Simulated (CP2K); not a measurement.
# InH3O (SMILES [OH][InH2]) at PM3

Aim: the vertical singlet–triplet gap of InH3O at PM3, from 2 runs. 

The calculation is run with CP2K 2026.2.

3 further runs of the same task are left out: 1 that didn't finish, 2 set aside as unsound or not needed.

### Step 1. The structure to begin with

InH3O: 5 atoms, total charge 0, spin state singlet. SMILES: `[OH][InH2]`. Geometry: a rough force-field guess.

Bond lengths: O1–In2 2.167 Å, O1–H3 1.043 Å, In2–H4 1.324 Å, In2–H5 1.328 Å. Angles: O1–In2–H4 140.7°, O1–In2–H5 93.0°, In2–O1–H3 66.0°, H4–In2–H5 125.2°.

### Step 2. Energy and forces at PM3

File molecule.inp:

```
&FORCE_EVAL
  METHOD Quickstep
  &DFT
    &QS
      METHOD PM3
      EPS_DEFAULT 1.0E-10
      &SE
        &COULOMB
          CUTOFF [angstrom] 50
          RC_RANGE [angstrom] 0
        &END
        &EXCHANGE
          CUTOFF [angstrom] 50
          RC_RANGE [angstrom] 0
        &END
      &END
    &END
    &POISSON
      PERIODIC NONE
      POISSON_SOLVER ANALYTIC
    &END
    &SCF
      SCF_GUESS ATOMIC
      EPS_SCF 1.0E-06
      MAX_SCF 150
      ADDED_MOS 2
      &DIAGONALIZATION
        ALGORITHM STANDARD
      &END
      &MIXING
        METHOD DIRECT_P_MIXING
        ALPHA 0.4
      &END
    &END
    &PRINT
      &MOMENTS
        PERIODIC F
        REFERENCE COM
        MAX_MOMENT 1
      &END
      &MO ON
        ENERGIES T
        OCCUPATION_NUMBERS T
        NDIGITS 6
        &EACH
          QS_SCF 0
        &END
        ADD_LAST NUMERIC
      &END
      &HIRSHFELD OFF
      &END
    &END
  &END
  &SUBSYS
    &CELL
      ABC 18.6 18.7 17.8
      PERIODIC NONE
    &END
    &COORD
      O     10.624400     8.410550     9.702450
      In     9.108200     9.583250     8.691550
      H      9.662000     8.016850     9.778750
      H      7.975600     9.435750     8.021250
      H      9.852200    10.683150     8.703450
    &END
  &END
  &PRINT
    &FORCES ON
    &END
  &END
&END

&GLOBAL
  PROJECT_NAME molecule
  RUN_TYPE ENERGY_FORCE
  PRINT_LEVEL MEDIUM
&END
```

Command:

```sh
$ OMP_NUM_THREADS=1 cp2k.psmp -i molecule.inp -o molecule.out
```

Standard output:

```text
CP2K| version string:                                       CP2K version 2026.2
[...]
 GLOBAL| Method name                                                        CP2K
[...]
 GLOBAL| Run type                                                   ENERGY_FORCE
[...]
                             - Atoms:                                          5
[...]
                             - Spherical basis functions:                     11
[...]
 Number of electrons:                                                         12
[...]
     1 P_Mix/Diag. 0.40E+00    0.0     0.71578869       -11.9850750086 -1.20E+01
[...]
    19 DIIS/Diag.  0.29E-06    0.0     0.00000058       -14.2906638604 -1.05E-11
  *** SCF run converged in    19 steps ***
  Core-core repulsion energy [eV]:                            303.82393319223877
  Core Hamiltonian energy [eV]:                              -614.00258950303953
  Two-electron integral energy [eV]:                         -157.38016712005020
  Electronic energy [eV]:                                    -692.69267306306472
  Total energy [eV]:                                         -388.86873987082589
  Atomic reference energy [eV]:                               392.41312596659549
  Heat of formation [kcal/mol]:                                81.73549157209955
[...]
 SE_DIPOLE| Moment [Debye]          2.31327639       0.21105375       0.24741192
 SE_DIPOLE| Derivative [a.u.]       0.00000000       0.00000000       0.00000000
 ENERGY| Total FORCE_EVAL ( QS ) energy [hartree]            -14.290663860417540
 FORCES| Atomic forces [hartree/bohr]
 FORCES|   Atom     x               y               z               |f|
 FORCES|      1 -9.99594684E-02 -7.27358381E-03 -1.73312436E-02   1.01711220E-01
 FORCES|      2  7.64337576E-02 -6.00920049E-02  5.22162085E-02   1.10361682E-01
 FORCES|      3  6.71026562E-02 -1.16214719E-02  1.76138782E-02   7.03425460E-02
 FORCES|      4 -9.99190511E-02 -2.53220533E-02 -5.06945719E-02   1.14869329E-01
 FORCES|      5  5.63421057E-02  1.04309114E-01 -1.80427120E-03   1.18566772E-01
 FORCES| Sum     1.73472348E-16  0.00000000E+00  4.16333634E-17
 FORCES| Total atomic force                                       1.78398409E-16
[...]
```

Run time: 1.3 s. Hardware: 1 thread of AMD EPYC 7R43 (Zen 3), shared host; peak memory 0.18 GiB.

### Step 3. The triplet

File calc.inp:

```
&GLOBAL
   PROJECT calc
   RUN_TYPE ENERGY_FORCE
   PRINT_LEVEL MEDIUM
&END GLOBAL

&FORCE_EVAL
   METHOD QS
   &DFT
      MULTIPLICITY 3
      SPIN_POLARIZED T
      &QS
         METHOD PM3
         EPS_DEFAULT 1.0E-10
         &SE
            &COULOMB
               CUTOFF [angstrom] 50
               RC_RANGE [angstrom] 0
            &END COULOMB
            &EXCHANGE
               CUTOFF [angstrom] 50
               RC_RANGE [angstrom] 0
            &END EXCHANGE
         &END SE
      &END QS
      &POISSON
         PERIODIC NONE
         POISSON_SOLVER ANALYTIC
      &END POISSON
      &SCF
         SCF_GUESS ATOMIC
         EPS_SCF 1.0E-06
         MAX_SCF 150
         ADDED_MOS 4
         &DIAGONALIZATION
            ALGORITHM STANDARD
         &END DIAGONALIZATION
         &MIXING
            METHOD DIRECT_P_MIXING
            ALPHA 0.4
         &END MIXING
      &END SCF
      &PRINT
         &MOMENTS
            PERIODIC F
            REFERENCE COM
            MAX_MOMENT 1
         &END MOMENTS
         &MO ON
            ENERGIES T
            OCCUPATION_NUMBERS T
            NDIGITS 6
            &EACH
               QS_SCF 0
            &END EACH
            ADD_LAST NUMERIC
         &END MO
         &HIRSHFELD OFF
         &END HIRSHFELD
      &END PRINT
   &END DFT
   &SUBSYS
      &CELL
         ABC 18.6 18.7 17.8
         PERIODIC NONE
      &END CELL
      &COORD
         O     10.624400     8.410550     9.702450
         In     9.108200     9.583250     8.691550
         H      9.662000     8.016850     9.778750
         H      7.975600     9.435750     8.021250
         H      9.852200    10.683150     8.703450
      &END COORD
   &END SUBSYS
   &PRINT
      &FORCES ON
      &END FORCES
   &END PRINT
&END FORCE_EVAL
```

Command:

```sh
$ OMP_NUM_THREADS=1 cp2k.psmp calc.inp > calc.out
```

Standard output:

```text
CP2K| version string:                                       CP2K version 2026.2
[...]
 GLOBAL| Method name                                                        CP2K
[...]
 GLOBAL| Run type                                                   ENERGY_FORCE
[...]
                             - Atoms:                                          5
[...]
                             - Spherical basis functions:                     11
[...]
 Number of electrons:                                                          7
[...]
     1 P_Mix/Diag. 0.40E+00    0.0     0.42709875       -11.9850750086 -1.20E+01
[...]
    51 DIIS/Diag.  0.12E-05    0.0     0.00000072       -14.2374585879 -5.29E-12
  *** SCF run converged in    51 steps ***
  Core-core repulsion energy [eV]:                            303.82393319223877
  Core Hamiltonian energy [eV]:                              -596.49549704547212
  Two-electron integral energy [eV]:                         -189.49877384993243
  Electronic energy [eV]:                                    -691.24488397043831
  Total energy [eV]:                                         -387.42095077819948
  Atomic reference energy [eV]:                               392.41312596659549
  Heat of formation [kcal/mol]:                               115.12230383834350
[...]
 SE_DIPOLE| Moment [Debye]         -0.48727408       1.93078264      -0.23567314
 SE_DIPOLE| Derivative [a.u.]       0.00000000       0.00000000       0.00000000
 ENERGY| Total FORCE_EVAL ( QS ) energy [hartree]            -14.237458587940004
 FORCES| Atomic forces [hartree/bohr]
 FORCES|   Atom     x               y               z               |f|
 FORCES|      1 -5.43731387E-02 -3.49308794E-02 -8.28255387E-03   6.51552396E-02
 FORCES|      2  2.37269704E-02 -5.69330888E-02  5.78625793E-02   8.45720037E-02
 FORCES|      3  6.14243533E-02  1.27297177E-02  1.77194420E-02   6.51841661E-02
 FORCES|      4 -9.18292466E-02 -1.87998332E-02 -6.76279996E-02   1.15583695E-01
 FORCES|      5  6.10510616E-02  9.79340837E-02  3.28532107E-04   1.15405480E-01
 FORCES| Sum    -2.08166817E-17  1.11022302E-16  4.16333634E-17
 FORCES| Total atomic force                                       1.20385310E-16
[...]
```

Run time: 1.4 s. Hardware: 1 thread of AMD EPYC 7R43 (Zen 3), shared host; peak memory 0.18 GiB.

### Step 4. Summary of results

At PM3:

| quantity | value |
| --- | --- |
| singlet: total energy | -14.29066 Eh |
| singlet: dipole moment | 2.34 D |
| singlet: HOMO energy | -11.45 eV |
| singlet: LUMO energy | -3.26 eV |
| singlet: HOMO–LUMO gap | 8.20 eV |
| singlet: heat of formation at this unrelaxed shape | 81.7 kcal/mol |
| singlet: largest force on an atom | 6.097 eV/Å |
| triplet: total energy | -14.23746 Eh |
| triplet: dipole moment | 2.01 D |
| triplet: HOMO energy (highest over α and β) | -9.32 eV |
| triplet: LUMO energy (lowest over α and β) | -3.48 eV |
| triplet: heat of formation at this unrelaxed shape | 115.1 kcal/mol |
| triplet: largest force on an atom | 5.944 eV/Å |
| vertical energy of the triplet above the singlet | 1.448 eV |

In words: At this shape the triplet lies 1.45 eV (33 kcal/mol) above the singlet. 
